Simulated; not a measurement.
# KYSe2 (I-III-VI2 or I-V-VI2 ordering on rocksalt lattice): Wannier functions and tight-binding models, part 3 of 4

Aim: build maximally localised Wannier functions for KYSe2 (I-III-VI2 or I-V-VI2 ordering on rocksalt lattice) from several sets of trial orbitals, and check spreads and centres, and how well the models interpolate the bands. Plan: PBE, anion s p, 4×4×4; PBE, anion s p, 4×4×2; PBE, anion s p, 6×6×4; PBE, anion p, 4×4×4; PBE, metal d and anion p, 4×4×4; PBE, metal d and anion p, disentangled, 4×4×4; PBE, metal d, 4×4×4; r2SCAN, anion s p, 4×4×4; r2SCAN, metal d and anion p, 4×4×4; r2SCAN, anion p, 4×4×4; HSE06, anion s p, 4×4×4; HSE06, anion p, 4×4×4 (level, trial orbitals, Wannier mesh).

Plane waves, PAW.

**7. PBE, metal d and anion p, disentangled, 4×4×4**

File input.yaml:

```yaml
crystal:
  lattice:
    - [4.3197464662, 0.0, 0.0]
    - [0.0, 4.3197464662, 0.0]
    - [0.0, 0.0, 5.8682760692]
  atoms:
    - { symbol: K, position: [0.0, 0.0, 0.0] }
    - { symbol: Se, position: [0.0, 0.0, 0.5] }
    - { symbol: "Y", position: [0.5, 0.5, 0.5] }
    - { symbol: Se, position: [0.5, 0.5, 0.0] }
kpoints:
  mp_grid: { grid: [6, 6, 4] }
  band_path:
    path:
      - [[0.0, 0.0, 0.0], [1.436285053965e-51, 0.5, 0.0], [0.5, 0.5, 0.0], [0.0, 0.0, 0.0], [0.0, 0.0, 0.5], [1.436285053965e-51, 0.5, 0.5], [0.5, 0.5, 0.5], [0.0, 0.0, 0.5]]
      - [[1.436285053965e-51, 0.5, 0.0], [1.436285053965e-51, 0.5, 0.5]]
      - [[0.5, 0.5, 0.0], [0.5, 0.5, 0.5]]
    npoints: 10
hamiltonian:
  xc: pbe
scf:
  occupations: { method: fixed }
  n_extra_bands: 11
output:
  forces: false
  stress: false
  eigenvalues: true
  wannier:
    kmesh: [4, 4, 4]
    projections: [{ species: "Y", l: d, shell: 4 }, { species: Se, l: p, shell: 4 }]
    minimise: true
    write_hr: true
    conv_tol: 1.0e-08
    max_iter: 3000
    disentanglement: { window: [-2.55, 16.64], frozen_window: [1.45, 8.64] }
```

Command:

```
> dft run input.yaml --threads 4 --pin off --max-ram 3686MiB --backend cpu --events-out ev --progress --plain --runs-dir out
```

The program printed:

```text
Warning: RAYON_NUM_THREADS=4 ignored (pool sized by the plan → 4); use --threads N
scf.n_extra_bands = 11 over 26 filled bands (N_el = 52.0): the run solves 37 bands
Engine: dft, aarch64-unknown-linux-gnu
Pseudopotentials: kind: paw
Pseudopotential: K, paw, valence charge 9, recommended cutoff 420 eV (normal), K.paw
Pseudopotential: Se, paw, valence charge 16, recommended cutoff 420 eV (normal), Se.paw
Pseudopotential: Y, paw, valence charge 11, recommended cutoff 420 eV (normal), Y.paw
Functional definition: PBE
  parameter kappa = 0.804
  parameter beta = 0.06672455060314922
  exchange = pbe_x(kappa = kappa, mu = beta*pi^2/3)
  correlation = pbe_c(beta = beta)
Crystal: 4 atoms, lattice volume = 109.503 Å³
Basis set: ecut = 420 eV, 2123 PW (Γ)
Bands: 37, of which v1, the nominal top of the filled ones, is band 26 counted from 1 (25 counted from 0)
Symmetry: 16 space group operations
Space group: P4/mmm (ITA 123), of the structure as read, at distance tolerance 4.8e-5 Å
k-points: 30 of 144
Non-local potential: K, projectors of the file, l = 0: 3, l = 1: 2, l = 2: 2
Non-local potential: Se, projectors of the file, l = 0: 2, l = 1: 2, l = 2: 3, l = 3: 1
Non-local potential: Y, projectors of the file, l = 0: 3, l = 1: 2, l = 2: 2, l = 3: 1
PAW form: soft (Blöchl's): semilocal exchange-correlation on the pseudo side does not see the compensation charge
PAW one-centre angular grid: K, 110 points (default); XC on 64 Gauss nodes
PAW one-centre angular grid: Se, 590 points (default); XC on 64 Gauss nodes
PAW one-centre angular grid: Y, 590 points (default); XC on 64 Gauss nodes
Initial density: superposition of atomic densities (neutral atoms: chi_scale 0, normalization atom), corrected by the library's trained network
Initial wavefunctions: pseudopotential atomic-orbital guess
Functional: x = pbe(κ = 0.804, μ = 0.2195149727645171), c = pbe(β = 0.06672455060314922)
SCF iter   1: F=—  HF=-16330.439946 eV  |F-HF|=—  |Δ(HF+E_count)|=         —  Δρ=1.32e-3  dr2=3.29e-3  ethr=1.77e-3  ⟨swp⟩=4.5  Hψ=3635  notcnv=0  defer=212
preconditioner: auto → Resta (q_TF=auto, 2.410 Å⁻¹)  ε∞=3.1  [insulator: Δε(μ)=0.235 eV  Ē_g=11.521 eV  n_scr=28 (ndim 8)  ℏωp=16.6 eV  f_vac=0.006  ε∞_Penn≈3.1]
SCF iter   2: F=—  HF=-16330.437879 eV  |F-HF|=—  |Δ(HF+E_count)|=   2.07e-3  Δρ=7.90e-4  dr2=1.18e-3  ethr=6.33e-6  ⟨swp⟩=2.3  Hψ=1866  notcnv=0  defer=270
SCF iter   3: F=—  HF=-16330.437756 eV  |F-HF|=—  |Δ(HF+E_count)|=   1.23e-4  Δρ=3.20e-4  dr2=2.00e-4  ethr=2.27e-6  ⟨swp⟩=2.0  Hψ=1712  notcnv=0  defer=270
SCF iter   4: F=—  HF=-16330.437656 eV  |F-HF|=—  |Δ(HF+E_count)|=   9.97e-5  Δρ=1.44e-4  dr2=2.40e-5  ethr=3.85e-7  ⟨swp⟩=2.0  Hψ=1721  notcnv=0  defer=196
SCF iter   5: F=—  HF=-16330.437658 eV  |F-HF|=—  |Δ(HF+E_count)|=   2.22e-6  Δρ=4.34e-5  dr2=2.50e-6  ethr=4.61e-8  ⟨swp⟩=2.0  Hψ=1706  notcnv=0  defer=170
SCF iter   6: F=—  HF=-16330.437658 eV  |F-HF|=—  |Δ(HF+E_count)|=   6.91e-7  Δρ=1.10e-5  dr2=1.57e-7  ethr=4.80e-9  ⟨swp⟩=2.0  Hψ=1711  notcnv=0  defer=170
SCF iter   7: F=-16330.437658 eV  HF=-16330.437658 eV  |F-HF|=4.01e-8  |Δ(HF+E_count)|=   7.15e-8  Δρ=4.74e-6  dr2=2.71e-8  ethr=1.92e-10  ⟨swp⟩=9.3  Hψ=4872  notcnv=0
SCF 1 converged in 7 iterations: F = -16330.437658 eV  dr2 = 2.71e-8
NSCF: frozen V_eff on 93 k-points
NSCF: frozen V_eff on 22 k-points
the Wannier pass solved 22 of the 64 points of its mesh, and has the states at the others by symmetry: states obtained by the crystal's operations at points that were solved too leave a residual of 2.58e-13 eV (read by the count's bands and the next), within 6.67e-6 eV
NSCF: frozen V_eff on 22 k-points
the Wannier pass solved 22 of the 64 points of its mesh, and has the states at the others by symmetry: states obtained by the crystal's operations at points that were solved too leave a residual of 3.08e-13 eV (read by the count's bands and the next), within 6.67e-6 eV
SCF converged after 7 iterations
Free energy (F): -16330.437658 eV
Harris-Foulkes:  -16330.437658 eV  (|F-HF|=4.01e-8)
Internal energy: -16330.437658 eV  (E = F + TS)
E sigma→0 (E₀):  -16330.437658 eV
Fermi energy:    7.452233 eV
--- Per-component energies (eV) ---
  E_band       = -966.628326
  E_kinetic    = 798.138438
  E_local      = -6200.376963  (includes V_loc(G=0)·N_el)
  E_nonlocal   = -1130.855306
  E_hartree    = 2886.019069
  E_xc         = -519.092875
  E_vxc        = -563.227597  (∫ρ·V_xc dr)
  E_paw        = -7428.840995  (= ΣΔE_a)
  E_vpaw       = 357.651012  (= ΣTr[D̂ρ^β])
  E_aug_tail   = -0.001170  (compensation charges beyond the density's cutoff)
  E_ewald      = -4735.427855
  E_smearing   = -0.000000  (= −TS)
  E_closure    = -0.000000  (closes the sum)
  Σ components = -16330.437658   (vs F -16330.437658, Δ=0.00e0)
--- Band table (eV; the first three rows and the last of 30) ---
  k-point 0: bands = ["-39.5447", "-39.5395", "-39.4711", "-39.4711", "-39.4539", "-38.4280", "-38.4081", "-38.4081", "-38.3729", "-38.3695", "-35.9964", "-20.9161", "-15.9542", "-15.9542", "-15.8178", "-5.0591", "-4.7002", "-4.4840", "-4.4840", "-3.8464", "5.1264", "5.6392", "5.6392", "7.0358", "7.4522", "7.4522", "7.6448", "9.3426", "9.3641", "9.5281", "9.5281", "10.3781", "12.6134", "13.3956", "15.3036", "15.3036", "15.3672"]
  k-point 1: bands = ["-39.5447", "-39.5395", "-39.4711", "-39.4711", "-39.4539", "-38.4279", "-38.4081", "-38.4081", "-38.3729", "-38.3695", "-35.9966", "-20.9160", "-15.9541", "-15.9541", "-15.8206", "-5.4513", "-4.4834", "-4.4834", "-4.2057", "-3.7741", "4.8289", "5.6340", "5.6340", "5.9975", "7.1741", "7.1741", "7.6843", "9.3528", "9.4542", "10.1214", "10.1214", "12.0742", "12.2773", "13.6314", "15.2656", "15.3296", "15.3296"]
  k-point 2: bands = ["-39.5447", "-39.5395", "-39.4711", "-39.4711", "-39.4539", "-38.4278", "-38.4081", "-38.4081", "-38.3729", "-38.3695", "-35.9968", "-20.9158", "-15.9540", "-15.9540", "-15.8234", "-5.6490", "-4.4827", "-4.4827", "-3.8714", "-3.7286", "4.6056", "5.2370", "5.6301", "5.6301", "6.9645", "6.9645", "7.7258", "9.3631", "9.5145", "10.7315", "10.7315", "11.9985", "13.2461", "14.9404", "15.0808", "15.0808", "15.1693"]
  k-point 29: bands = ["-39.5449", "-39.5393", "-39.4711", "-39.4711", "-39.4538", "-38.4277", "-38.4081", "-38.4081", "-38.3730", "-38.3694", "-35.9931", "-20.9027", "-15.9946", "-15.9946", "-15.8160", "-5.4848", "-4.6081", "-4.6081", "-3.7759", "-3.5566", "4.4730", "4.4730", "4.8675", "5.6389", "6.0375", "6.0375", "10.1095", "10.1095", "10.2990", "10.5124", "10.8354", "13.2268", "13.2268", "15.2736", "15.4056", "15.7915", "16.7178"]
Wannier search: line search 1 of at most 3000: gauge-dependent spread (as the search counts it) 0.9892823 Å², largest recent change 4.7e-1 Å² and fall left 3.1e-4 Å² against conv_tol 1.0e-8 Å², 0 stops escaped
```

Wall time 7.5 s (4 threads of Arm Neoverse V2, shared host); peak memory 0.46 GiB.

The windows are typed on the program's own energy scale, on which the last band filled by count tops at 7.45 eV.

The head of wannier.spreads.toml:

```toml
omega_i_ang2 = 23.08581502587819
omega_d_ang2 = 0.0000000000000000000000000001086697255867832
omega_od_ang2 = 0.9885526010686253
omega_total_ang2 = 24.074367626946817
least_projectability = 0.5433292861636697
b_vectors_match_mmn = true
n_iter = 8
converged = true
rejected_fitted_steps = 0
dis_converged = true
dis_n_iter = 184
dis_n_moved = 0
dis_level_miss = 0.003328682042519032
```

The functions (centres in Å, on-site energies from the top of the filled bands):

```csv
n,x,y,z,spread (Å²),on-site (eV),nearest atoms,distance (Å)
1,2.160,2.160,2.934,2.122,3.085,Y3,0.00
2,2.160,2.160,2.934,2.221,2.102,Y3,0.00
3,2.160,2.160,2.934,2.221,2.102,Y3,0.00
4,2.160,2.160,2.934,2.309,1.957,Y3,0.00
5,2.160,2.160,2.934,2.005,2.793,Y3,0.00
6,0.000,0.000,2.934,2.080,-1.399,Se2,0.00
7,0.000,0.000,2.934,2.197,-2.133,Se2,0.00
8,0.000,0.000,2.934,2.197,-2.133,Se2,0.00
9,2.160,2.160,0.000,2.430,-1.558,Se4,0.00
10,2.160,2.160,0.000,2.146,-0.716,Se4,0.00
11,2.160,2.160,0.000,2.146,-0.716,Se4,0.00
```

The largest hoppings ⟨m, 0|H|n, R⟩, one of each Hermitian pair (signs follow the phases of the functions):

```csv
m,n,R,distance (Å),t (eV)
1,9,0 0 0,2.93,-1.218
1,9,0 0 1,2.93,1.218
5,8,1 1 0,3.05,0.776
5,8,0 0 0,3.05,-0.776
5,7,0 0 0,3.05,-0.776
5,7,1 1 0,3.05,0.776
5,7,1 0 0,3.05,-0.776
5,7,0 1 0,3.05,0.776
```

Interpolated bands at the corners of the path, eV from the top of the filled bands (the lowest 3 left out):

```csv
point,e4,e5,e6,e7,e8,e9,e10,e11
Γ,-0.42,0.00,0.00,0.19,1.89,2.17,2.17,2.49
X,-1.70,-1.59,-0.60,2.40,2.70,2.80,3.55,5.39
M,-1.02,-0.65,-0.65,0.89,0.89,2.86,3.03,3.38
Γ,-0.42,0.00,0.00,0.19,1.89,2.17,2.17,2.49
Z,-1.82,-0.49,-0.49,0.27,1.91,3.07,3.28,3.28
R,-2.41,-0.95,-0.87,2.82,3.36,3.41,5.38,6.12
A,-1.81,-1.41,-1.41,2.66,2.66,3.06,3.38,3.79
Z,-1.82,-0.49,-0.49,0.27,1.91,3.07,3.28,3.28
X,-1.70,-1.59,-0.60,2.40,2.70,2.80,3.55,5.39
R,-2.41,-0.95,-0.87,2.82,3.36,3.41,5.38,6.12
M,-1.02,-0.65,-0.65,0.89,0.89,2.86,3.03,3.38
A,-1.81,-1.41,-1.41,2.66,2.66,3.06,3.38,3.79
```

Along the path each interpolated band stays within 0.03, 0.03, 0.02, 0.03, 0.04, 0.01, 0.16, 0.28, 0.21, 0.52, 0.90 eV of the nearest computed level, from the lowest band up; bands outside the frozen window needn't match, and between the mesh's points a coarse mesh lets the others stray too.

**8. PBE, metal d, 4×4×4**

Edit input.yaml of step 7 so:

```diff
@@ -22,3 +22,3 @@
   occupations: { method: fixed }
-  n_extra_bands: 11
+  n_extra_bands: 6
 output:
@@ -29,3 +29,3 @@
     kmesh: [4, 4, 4]
-    projections: [{ species: "Y", l: d, shell: 4 }, { species: Se, l: p, shell: 4 }]
+    projections: [{ species: "Y", l: d, shell: 4 }]
     minimise: true
@@ -34,2 +34,5 @@
     max_iter: 3000
-    disentanglement: { window: [-2.55, 16.64], frozen_window: [1.45, 8.64] }
+  write_density: true
+  write_potential: true
+  elf: true
+  volumetric_format: npy
```

Command:

```
> dft run input.yaml --threads 4 --pin off --max-ram 3686MiB --backend cpu --events-out ev --progress --plain --runs-dir out
```

The program printed, cut to the lines that bear on the results:

```text
Warning: RAYON_NUM_THREADS=4 ignored (pool sized by the plan → 4); use --threads N
scf.n_extra_bands = 6 over 26 filled bands (N_el = 52.0): the run solves 32 bands
[...]
Pseudopotentials: kind: paw
Pseudopotential: K, paw, valence charge 9, recommended cutoff 420 eV (normal), K.paw
Pseudopotential: Se, paw, valence charge 16, recommended cutoff 420 eV (normal), Se.paw
Pseudopotential: Y, paw, valence charge 11, recommended cutoff 420 eV (normal), Y.paw
[...]
SCF converged after 6 iterations
Free energy (F): -16330.437658 eV
[...]
E sigma→0 (E₀):  -16330.437658 eV
Fermi energy:    7.452278 eV
[...]
--- Band table (eV; the first three rows and the last of 30) ---
[...]
Wannier search: line search 1 of at most 3000: gauge-dependent spread (as the search counts it) 1.1600408 Å², largest recent change 4.3e-2 Å² and fall left 2.7e-4 Å² against conv_tol 1.0e-8 Å², 0 stops escaped
```

Wall time 7.1 s (4 threads of Arm Neoverse V2, shared host); peak memory 0.48 GiB.

wannier.win names the bands that the functions span: combinations of 27-33 (counted from 1; 26 are filled). Combinations are drawn from entangled bands, so such a model needn't follow any one band.

The head of wannier.spreads.toml:

```toml
omega_i_ang2 = 26.135006986571895
omega_d_ang2 = 0.00000000000000000000000000013586634551604483
omega_od_ang2 = 1.1596989284818242
omega_total_ang2 = 27.29470591505372
least_projectability = 0.2548915886963222
b_vectors_match_mmn = true
n_iter = 8
converged = true
rejected_fitted_steps = 0
```

The functions (centres in Å, on-site energies from the top of the filled bands):

```csv
n,x,y,z,spread (Å²),on-site (eV),nearest atoms,distance (Å)
1,2.160,2.160,2.934,8.666,3.696,Y3,0.00
2,2.160,2.160,2.934,4.618,2.515,Y3,0.00
3,2.160,2.160,2.934,4.618,2.515,Y3,0.00
4,2.160,2.160,2.934,3.288,2.264,Y3,0.00
5,2.160,2.160,2.934,6.105,3.407,Y3,0.00
```

The largest hoppings ⟨m, 0|H|n, R⟩, one of each Hermitian pair (signs follow the phases of the functions):

```csv
m,n,R,distance (Å),t (eV)
4,4,1 0 0,4.32,-0.412
4,4,0 1 0,4.32,-0.412
5,5,1 1 0,6.11,-0.363
5,5,1 -1 0,6.11,-0.363
1,1,0 0 1,5.87,-0.298
3,3,0 0 1,5.87,-0.285
2,2,0 0 1,5.87,-0.285
5,1,1 -1 0,6.11,-0.209
```

Interpolated bands at the corners of the path, eV from the top of the filled bands:

```csv
point,e1,e2,e3,e4,e5
Γ,0.19,1.89,2.08,2.08,2.76
X,2.40,2.70,2.78,3.15,5.39
M,0.89,0.89,2.81,3.03,3.38
Γ,0.19,1.89,2.08,2.08,2.76
Z,0.27,1.91,2.06,3.28,3.28
R,2.82,3.36,3.40,5.37,6.08
A,2.66,2.66,2.85,3.06,3.38
Z,0.27,1.91,2.06,3.28,3.28
X,2.40,2.70,2.78,3.15,5.39
R,2.82,3.36,3.40,5.37,6.08
M,0.89,0.89,2.81,3.03,3.38
A,2.66,2.66,2.85,3.06,3.38
```

Along the path each interpolated band stays within 0.31, 0.12, 0.24, 0.76, 0.79 eV of the nearest computed level, from the lowest band up.

The least projectability is 0.25: some state is hardly reached by the trial orbitals.

**9. r2SCAN, anion s p, 4×4×4**

Edit input.yaml of step 8 so:

```diff
@@ -19,3 +19,3 @@
 hamiltonian:
-  xc: pbe
+  xc: r2scan
 scf:
@@ -29,3 +29,3 @@
     kmesh: [4, 4, 4]
-    projections: [{ species: "Y", l: d, shell: 4 }]
+    projections: [{ species: Se, l: s, shell: 4 }, { species: Se, l: p, shell: 4 }]
     minimise: true
@@ -34,5 +34 @@
     max_iter: 3000
-  write_density: true
-  write_potential: true
-  elf: true
-  volumetric_format: npy
```

Command:

```
> dft run input.yaml --threads 4 --pin off --max-ram 3686MiB --backend cpu --events-out ev --progress --plain --runs-dir out
```

The program printed, cut to the lines that bear on the results:

```text
Warning: RAYON_NUM_THREADS=4 ignored (pool sized by the plan → 4); use --threads N
scf.n_extra_bands = 6 over 26 filled bands (N_el = 52.0): the run solves 32 bands
[...]
Pseudopotentials: kind: paw
Pseudopotential: K, paw, valence charge 9, recommended cutoff 500 eV (meta_gga), K.paw
Pseudopotential: Se, paw, valence charge 16, recommended cutoff 500 eV (meta_gga), Se.paw
Pseudopotential: Y, paw, valence charge 11, recommended cutoff 500 eV (meta_gga), Y.paw
[...]
SCF converged after 8 iterations
Free energy (F): -16365.373027 eV
[...]
E sigma→0 (E₀):  -16365.373027 eV
Fermi energy:    7.245733 eV
[...]
--- Band table (eV; the first three rows and the last of 30) ---
[...]
Wannier search: line search 1 of at most 3000: gauge-dependent spread (as the search counts it) 4.3589906 Å², largest recent change 9.9e-2 Å² and fall left 1.4e-4 Å² against conv_tol 1.0e-8 Å², 0 stops escaped
```

It took 8.1 s on 4 threads of Arm Neoverse V2, shared host; peak memory 0.64 GiB.

wannier.win names the bands that the functions span: 21-26, combinations of 16-20 (counted from 1; 26 are filled). Combinations are drawn from entangled bands, so such a model needn't follow any one band.

The head of wannier.spreads.toml:

```toml
omega_i_ang2 = 14.73677580503525
omega_d_ang2 = 0.0015607466128396206
omega_od_ang2 = 2.334402015973138
omega_total_ang2 = 17.07273856762123
least_projectability = 0.859356353439119
b_vectors_match_mmn = true
n_iter = 52
converged = true
rejected_fitted_steps = 3
```

The functions (centres in Å, on-site energies from the top of the filled bands):

```csv
n,x,y,z,spread (Å²),on-site (eV),nearest atoms,distance (Å)
1,0.022,0.020,3.374,2.109,-3.790,Se2,0.44
2,1.827,2.492,0.280,2.270,-3.917,Se4,0.55
3,0.381,0.388,2.759,1.946,-5.630,Se2,0.57
4,-0.548,0.129,2.808,1.953,-5.606,Se2,0.58
5,0.136,-0.546,2.806,1.953,-5.606,Se2,0.58
6,2.088,2.232,-0.531,2.314,-4.349,Se4,0.54
7,2.680,2.267,0.120,2.264,-3.585,Se4,0.54
8,2.054,1.639,0.120,2.264,-3.585,Se4,0.54
```

Along the path each interpolated band stays within 0.50, 0.31, 0.06, 0.04, 0.03, 0.03, 0.04, 0.03 eV of the nearest computed level, from the lowest band up.

**10. r2SCAN, metal d and anion p, 4×4×4**

Edit input.yaml of step 9 so:

```diff
@@ -29,3 +29,3 @@
     kmesh: [4, 4, 4]
-    projections: [{ species: Se, l: s, shell: 4 }, { species: Se, l: p, shell: 4 }]
+    projections: [{ species: "Y", l: d, shell: 4 }, { species: Se, l: p, shell: 4 }]
     minimise: true
```

Command:

```
> dft run input.yaml --threads 4 --pin off --max-ram 3686MiB --backend cpu --events-out ev --progress --plain --runs-dir out
```

The program printed, cut to the lines that bear on the results:

```text
Warning: RAYON_NUM_THREADS=4 ignored (pool sized by the plan → 4); use --threads N
scf.n_extra_bands = 6 over 26 filled bands (N_el = 52.0): the run solves 32 bands
[...]
Pseudopotentials: kind: paw
Pseudopotential: K, paw, valence charge 9, recommended cutoff 500 eV (meta_gga), K.paw
Pseudopotential: Se, paw, valence charge 16, recommended cutoff 500 eV (meta_gga), Se.paw
Pseudopotential: Y, paw, valence charge 11, recommended cutoff 500 eV (meta_gga), Y.paw
[...]
SCF converged after 8 iterations
Free energy (F): -16365.373027 eV
[...]
E sigma→0 (E₀):  -16365.373027 eV
Fermi energy:    7.245733 eV
[...]
--- Band table (eV; the first three rows and the last of 30) ---
[...]
Wannier search: line search 1 of at most 3000: gauge-dependent spread (as the search counts it) 2.3788627 Å², largest recent change 4.0e-1 Å² and fall left 1.0e-3 Å² against conv_tol 1.0e-8 Å², 0 stops escaped
```

It took 11 s on 4 threads of Arm Neoverse V2, shared host; peak memory 0.64 GiB.

wannier.win names the bands that the functions span: 21-26, combinations of 27-33 (counted from 1; 26 are filled). Combinations are drawn from entangled bands, so such a model needn't follow any one band.

The head of wannier.spreads.toml:

```toml
omega_i_ang2 = 28.163119767443533
omega_d_ang2 = 0.0000000000000000000000000020000070982091592
omega_od_ang2 = 2.3661998405389295
omega_total_ang2 = 30.529319607982462
least_projectability = 0.5073420575064741
b_vectors_match_mmn = true
n_iter = 22
converged = true
rejected_fitted_steps = 0
```

The functions (centres in Å, on-site energies from the top of the filled bands):

```csv
n,x,y,z,spread (Å²),on-site (eV),nearest atoms,distance (Å)
1,2.160,2.160,2.934,4.020,3.023,Y3,0.00
2,2.160,2.160,2.934,2.849,2.366,Y3,0.00
3,2.160,2.160,2.934,2.849,2.366,Y3,0.00
4,2.160,2.160,2.934,2.390,2.288,Y3,0.00
5,2.160,2.160,2.934,4.020,3.023,Y3,0.00
6,0.000,0.000,2.934,2.132,-1.420,Se2,0.00
7,0.000,0.000,2.934,2.514,-2.225,Se2,0.00
8,0.000,0.000,2.934,2.514,-2.225,Se2,0.00
9,2.160,2.160,0.000,2.949,-1.617,Se4,0.00
10,2.160,2.160,0.000,2.147,-0.695,Se4,0.00
11,2.160,2.160,0.000,2.147,-0.695,Se4,0.00
```

Along the path each interpolated band stays within 0.06, 0.10, 0.03, 0.04, 0.03, 0.01, 0.16, 0.12, 0.29, 0.77, 0.82 eV of the nearest computed level, from the lowest band up.

(Part 3 of 4 ends here.)
